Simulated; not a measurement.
# ZrCu3: from a guess to a relaxed structure, part 2 of 2

Aim: relax a trial structure of ZrCu3 and see where it ends.

DFT PBE, scalar-relativistic, plane waves, PAW. Earlier steps stand in the parts before.

### 4 Relaxation on the finer mesh

The end of the coarse run is made exact in the group found at a tolerance of 0.06 Å and reduced to its primitive cell.

input.yaml

```yaml
crystal:
  lattice:
    - [-2.5390388246, 2.5390388246, 2.5390388246]
    - [2.5390388246, -2.5390388246, 2.5390388246]
    - [2.5390388246, 2.5390388246, -2.5390388246]
  atoms:
    - { symbol: Zr, position: [0.0, 0.0, 0.0] }
    - { symbol: Cu, position: [0.0, 0.5, 0.5] }
    - { symbol: Cu, position: [0.5, 0.0, 0.5] }
    - { symbol: Cu, position: [0.5, 0.5, 0.0] }
basis:
  ecutwfc: 420
kpoints:
  mp_grid: { grid: [14, 14, 14] }
hamiltonian:
  xc: pbe
scf:
  occupations: { method: gaussian, width: 0.1 }
output:
  forces: true
  stress: true
  eigenvalues: true
relax:
  adjacent_minimum: "off"
  f_tol: 0.01
  max_steps: 80
  cell: { stress_tol: 0.05 }
```

On the command line:

```
$ dft run input.yaml --threads 1 --pin off --max-ram 2048MiB --backend cpu --events-out ev --progress --plain --runs-dir out
```

The program printed, shortened:

```text
Warning: RAYON_NUM_THREADS=1 ignored (pool sized by the plan → 1); use --threads N
[...]
Pseudopotentials: kind: paw
Pseudopotential: Zr, paw, valence charge 12, recommended cutoff 420 eV (normal), Zr.paw
Pseudopotential: Cu, paw, valence charge 19, recommended cutoff 420 eV (normal), Cu.paw
Functional definition: PBE
[...]
Crystal: 4 atoms, lattice volume = 65.474 Å³
Basis set: ecut = 420 eV, 1289 PW (Γ), exchange–correlation on 60×60×60 points (8 copies of the dense FFT grid, shifted against one another)
Bands: 42, of which v1, the nominal top of the filled ones, is band 35 counted from 1 (34 counted from 0)
Symmetry: 48 space group operations
Space group: Im-3m (ITA 229), of the structure as read, at distance tolerance 4.0e-5 Å
k-points: 104 of 2744
[...]
SCF iter   1: F=—  HF=-24057.307475 eV  |F-HF|=—  |Δ(HF+E_count)|=         —  Δρ=1.04e-2  dr2=5.74e-2  ethr=1.77e-3  ⟨swp⟩=5.6  Hψ=14308  notcnv=0  defer=1
[...]
        0.013930       0.000000      -0.000000
       -0.000000       0.013930       0.000000
       -0.000000      -0.000000       0.013930
  P = ⅓ Tr σ = 0.0139 GPa (0.139 kbar)
--- Band table (eV; the first three rows and the last of 104) ---
[...]
--- Relaxed structure (2 steps of the walk, 2 accepted, 1 SCFs on fresh bases) ---
  F+E_penalty+E_count = -24057.30057476 eV   max|allowed force component| = 1.846e-28 eV/Å   (the final SCF, on the basis selected at the relaxed cell)
  cell:  # Å, volume = 65.5158 Å³
    - [-2.5395802558527305, 2.5395802558527305, 2.5395802558527305]
    - [2.5395802558527305, -2.5395802558527305, 2.5395802558527305]
    - [2.5395802558527305, 2.5395802558527305, -2.5395802558527305]
  atoms:
    - { symbol: Zr, position: [8.148241127321695e-36, -2.6173138166548483e-35, -1.5259433383893361e-35] }
    - { symbol: Cu, position: [8.817107531695174e-36, 0.49999999999999994, 0.49999999999999994] }
    - { symbol: Cu, position: [0.49999999999999994, -8.122118568097795e-36, 0.49999999999999994] }
    - { symbol: Cu, position: [0.49999999999999994, 0.49999999999999994, 6.681996150467767e-36] }
```

Run time: 43 s. Hardware: 1 thread of Intel Xeon Platinum 8259CL at 2.50GHz (Skylake/Cascade Lake), shared host; peak memory 0.58 GiB.

Relaxation path:

| step | energy from step 1 (eV/cell) | largest force component (eV/Å) | pressure (GPa) | volume (Å³) |
| --- | --- | --- | --- | --- |
| 1 | 0.0000 | 0.0000 | 0.07 | 65.47 |
| 2 | 0.0000 | 0.0000 | 0.01 | 65.52 |
| 3 | 0.0000 | 0.0000 | 0.01 | 65.52 |

Step 1 is the start. Step 3 repeats the geometry before it on a plane-wave basis chosen anew for that cell, so its energy need not be comparable with the rows above.

Lengths and angles in the start's conventional setting:

|  | before | after | change |
| --- | --- | --- | --- |
| a (Å) | 5.078 | 5.079 | 0.0 % |
| b (Å) | 5.078 | 5.079 | 0.0 % |
| c (Å) | 5.078 | 5.079 | 0.0 % |
| volume (Å³/atom) | 16.37 | 16.38 | +0.1 % |
| shortest distance (Å) | 2.539 | 2.540 | 0.0 % |
| space group (0.01 Å) | Im-3m | Im-3m | same |

The run keeps the 48 symmetry operations of the start, so it could not have lowered the symmetry.

### 5 A run with other settings

Edit input.yaml of step 4 so:

```diff
@@ -15,9 +15,10 @@
 hamiltonian:
-  xc: pbe
+  xc: scan0x
 scf:
   occupations: { method: gaussian, width: 0.1 }
+  max_iter: 60
 output:
   forces: true
+  eigenvalues: true
   stress: true
-  eigenvalues: true
 relax:
```

On the command line:

```
$ dft run input.yaml --threads 1 --pin off --max-ram 2048MiB --backend cpu --events-out ev --progress --plain --runs-dir out
```

The program printed:

```text
Error: YAML parse error: error: line 16 column 7: hamiltonian.xc: unknown variant `scan0x`, expected one of `lda`, `lda-pw`, `pw92`, `pbe`, `pbesol`, `rpbe`, `revpbe`, `blyp`, `pbe0`, `revpbe0`, `b3lyp`, `b3lyp5`, `hse06`, `wpbeh`, `hiss`, `lc_wpbe`, `cam_b3lyp`, `hf`, `r2scan`, `r2scanh`, `r2scan0`, `r2scan50`
  --> <input>:16:7
   |
14 |   mp_grid: { grid: [14, 14, 14] }
15 | hamiltonian:
16 |   xc: scan0x
   |       ^ hamiltonian.xc: unknown variant `scan0x`, expected one of `lda`, `lda-pw`, `pw92`, `pbe`, `pbesol`, `rpbe`, `revpbe`, `blyp`, `pbe0`, `revpbe0`, `b3lyp`, `b3lyp5`, `hse06`, `wpbeh`, `hiss`, `lc_wpbe`, `cam_b3lyp`, `hf`, `r2scan`, `r2scanh`, `r2scan0`, `r2scan50`
17 | scf:
18 |   occupations: { method: gaussian, width: 0.1 }
   |
```

Wall time 0.03 s (1 thread of Intel Xeon Platinum 8259CL at 2.50GHz (Skylake/Cascade Lake), shared host); peak memory 0.031 GiB.

### 6 Diagnosis

The program refused the input before any cycle. It says: «line 16 column 7: hamiltonian.xc: unknown variant `scan0x`, expected one of `lda`, `lda-pw`, `pw92`, `pbe`, `pbesol`, `rpbe`, `revpbe`, `blyp`, ...»

Look at the input: hamiltonian.xc is scan0x. No functional of that name is defined in this program.

The cure: set hamiltonian.xc to pbe. Any name on the list would pass the check; a listed functional of a like name need not be the same functional.

### 7 Results

What follows sums up all 2 parts. Changes of volume or cell count from the first structure of part 1.

| quantity | value |
| --- | --- |
| symmetry at the end (tolerance 0.05 Å) | space group Im-3m (No. 229) |
| conventional cell | a = 5.079 Å, b = 5.079 Å, c = 5.079 Å, α = 90.00°, β = 90.00°, γ = 90.00° |
| volume | 16.38 Å³/atom |
| energy over the elements | +0.52 eV/atom |
| gap on the mesh | none (metal) |

In words: The space group Im-3m (No. 229) is kept, and the volume per atom grows by 16.5 % from the first guess. With a positive formation energy it can't be a ground state. No finished test with a distortion of lower symmetry is shown, so the end may be a saddle point.
